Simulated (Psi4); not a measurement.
# wB97M-V/def2-SVP run of C4F6 (hexafluoro-1,3-butadiene)

What is the vertical ionisation energy of C4F6 (hexafluoro-1,3-butadiene) at wB97M-V/def2-SVP? 

The results are computed with Psi4 1.11.

### Step 1. The system as given

C4F6 has 10 atoms, charge 0, and is taken as a singlet. As SMILES, `FC(F)=C(F)C(F)=C(F)F`. The shape is that of a PBE0-D4/def2-TZVP optimisation. This is one conformer, not always the lowest.

Bond lengths: F1–C2 1.305 Å, C2–F3 1.305 Å, C2–C4 1.331 Å, C4–F5 1.337 Å, C4–C6 1.449 Å, C6–F7 1.337 Å, C6–C8 1.331 Å, C8–F9 1.305 Å, C8–F10 1.305 Å. Some angles: F1–C2–F3 112.3°, F1–C2–C4 123.7°, F3–C2–C4 124.0°, C2–C4–F5 118.1°, C2–C4–C6 125.1°, F5–C4–C6 116.8°, C4–C6–F7 116.8°, C4–C6–C8 125.1°, F7–C6–C8 118.1°, C6–C8–F9 124.0°.

### Step 2. The energy at wB97M-V/def2-SVP

File job.inp:

```
memory 2200 mb

molecule m {
  0 1
  F     -3.88113841     3.14223660     2.60239854
  C     -1.82965173     1.80869467     2.29951323
  F     -0.41840426     1.78754863     4.32259733
  C     -1.26167565     0.58747806     0.17636814
  F     -2.81952807     0.84393279    -1.79695947
  C      0.88794451    -1.07502740    -0.15431504
  F      1.62784788    -2.39874275     1.86733287
  C      2.12117978    -1.42833059    -2.31670974
  F      1.64430739    -0.18816003    -4.39506833
  F      3.92915635    -3.07957328    -2.60513864
  units bohr
  symmetry c1
}

set globals {
  basis                def2-SVP
  puream               true
  e_convergence        1e-09
  d_convergence        1e-08
  scf_type             pk
  dft_radial_points    99
  dft_spherical_points 590
}

energy_value, wavefunction = energy("wb97m-v", return_wfn=True)
```

Run with:

```console
$ psi4 job.inp job.out -n 1
```

job.out, cut to the lines that bear on the results:

```text
[...]
  Running in c1 symmetry.
[...]
  Nuclear repulsion =  564.449321351638559
[...]
  Multiplicity = 1
[...]
  Nalpha       = 39
  Nbeta        = 39
[...]
    Number of basis functions: 140
[...]
   @RKS iter   1:  -750.51783641147745   -2.26279e-01   3.68421e-03 ADIIS/DIIS
[...]
   @RKS iter  12:  -750.62329305679373   -1.75078e-11   8.58591e-09 DIIS
[...]
    Orbital Energies [Eh]
    ---------------------
    Doubly Occupied:
       1A    -24.976748     2A    -24.976706     3A    -24.974524
       4A    -24.974523     5A    -24.946209     6A    -24.946205
       7A    -10.553266     8A    -10.553244     9A    -10.476771
      10A    -10.476540    11A     -1.438429    12A     -1.437567
      13A     -1.378433    14A     -1.375979    15A     -1.368707
      16A     -1.361730    17A     -0.964166    18A     -0.910579
      19A     -0.801698    20A     -0.769317    21A     -0.738505
      22A     -0.728285    23A     -0.707787    24A     -0.696436
      25A     -0.677927    26A     -0.671262    27A     -0.653191
      28A     -0.606651    29A     -0.593923    30A     -0.591570
      31A     -0.589724    32A     -0.584750    33A     -0.583660
      34A     -0.567047    35A     -0.560894    36A     -0.558560
[...]
  @RKS Final Energy:  -750.62329305679373
   => Energetics <=
    Nuclear Repulsion Energy =            564.4493213516385595
    One-Electron Energy =               -2161.3956428037427031
    Two-Electron Energy =                 907.7617437613026823
    DFT Exchange-Correlation Energy =     -61.7537945429366246
    Empirical Dispersion Energy =           0.0000000000000000
    VV10 Nonlocal Energy =                  0.3150791769444665
    Total Energy =                       -750.6232930567937274
[...]
 Multipole Moments:
 ------------------------------------------------------------------------------------
     Multipole            Electronic (a.u.)      Nuclear  (a.u.)        Total (a.u.)
 ------------------------------------------------------------------------------------
 L = 1.  Multiply by 2.5417464519 to convert [e a0] to [Debye]
 Dipole X            :          0.0929507           -0.0304044            0.0625463
 Dipole Y            :          0.1212524           -0.0396456            0.0816068
 Dipole Z            :         -0.0054813            0.0017932           -0.0036881
 Magnitude           :                                                    0.1028850
[...]
```

It took 3 min on 1 thread of Intel Xeon 6975P-C (Granite Rapids), shared host; peak memory 1.5 GiB.

### Step 3. The doublet cation

File calc.inp:

```
memory 2200 mb

molecule m {
  1 2
  F
  C 1 1.304684
  F 2 1.305356 1 112.32866
  C 2 1.330511 1 123.67031 3 179.26539
  F 4 1.337332 2 118.08758 1 3.42678
  C 4 1.448645 2 125.05458 1 -174.60949
  F 6 1.337337 4 116.83114 2 32.77256
  C 6 1.330504 7 118.08561 4 -178.19974
  F 8 1.305364 6 123.99728 7 -177.39507
  F 8 1.304674 9 112.32817 6 179.25987
  symmetry c1
}

set {
  reference            uks
  puream               true
  e_convergence        1e-09
  d_convergence        1e-08
  scf_type             pk
  dft_radial_points    99
  dft_spherical_points 590
  maxiter              100
}

result = energy("wb97m-v/def2-SVP")
print_variables()
```

Run with:

```console
$ psi4 -n 1 calc.inp calc.out
```

calc.out, cut to the lines that bear on the results:

```text
[...]
  Running in c1 symmetry.
[...]
  Nuclear repulsion =  564.449344979433704
[...]
  Multiplicity = 2
[...]
  Nalpha       = 39
  Nbeta        = 38
[...]
    Number of basis functions: 140
[...]
   @UKS iter   1:  -750.17093015155456    1.20628e-01   3.77267e-03 DIIS/ADIIS
[...]
   @UKS iter  14:  -750.28174589357320   -8.75389e-12   6.22836e-09 DIIS
[...]
   @S^2 Observed:                7.677102686E-01
[...]
  @UKS Final Energy:  -750.28174589357320
   => Energetics <=
    Nuclear Repulsion Energy =            564.4493449794337039
    One-Electron Energy =               -2143.2352690739030550
    Two-Electron Energy =                 889.6712142987485095
    DFT Exchange-Correlation Energy =     -61.4796634407021756
    Empirical Dispersion Energy =           0.0000000000000000
    VV10 Nonlocal Energy =                  0.3126273428499241
    Total Energy =                       -750.2817458935732020
[...]
 Multipole Moments:
 ------------------------------------------------------------------------------------
     Multipole            Electronic (a.u.)      Nuclear  (a.u.)        Total (a.u.)
 ------------------------------------------------------------------------------------
 L = 1.  Multiply by 2.5417464519 to convert [e a0] to [Debye]
 Dipole X            :         -0.1889273            0.0474612           -0.1414661
 Dipole Y            :         -0.0604004            0.0151731           -0.0452272
 Dipole Z            :          0.0161617           -0.0040757            0.0120860
 Magnitude           :                                                    0.1490108
[...]
```

It took 3.9 min on 1 thread of Intel Xeon 6975P-C (Granite Rapids), shared host; peak memory 1.5 GiB.

### Step 4. Outcome

Level: wB97M-V/def2-SVP.

| quantity | value |
| --- | --- |
| singlet C4F6: total energy | -750.62329 Eh |
| singlet C4F6: dipole moment | 0.26 D |
| singlet C4F6: HOMO energy | -9.13 eV |
| singlet C4F6: LUMO energy | 1.30 eV |
| singlet C4F6: HOMO–LUMO gap | 10.43 eV |
| doublet cation: total energy | -750.28175 Eh |
| doublet cation: HOMO energy (highest over α and β) | -16.06 eV |
| doublet cation: LUMO energy (lowest over α and β) | -9.44 eV |
| doublet cation: ⟨S²⟩ | 0.768 |
| vertical ionisation energy (to the doublet cation) | 9.294 eV |

In words: The vertical ionisation energy comes to 9.29 eV (214 kcal/mol). −ε(HOMO) before ionisation, 9.13 eV, is 0.16 eV below this ionisation energy.
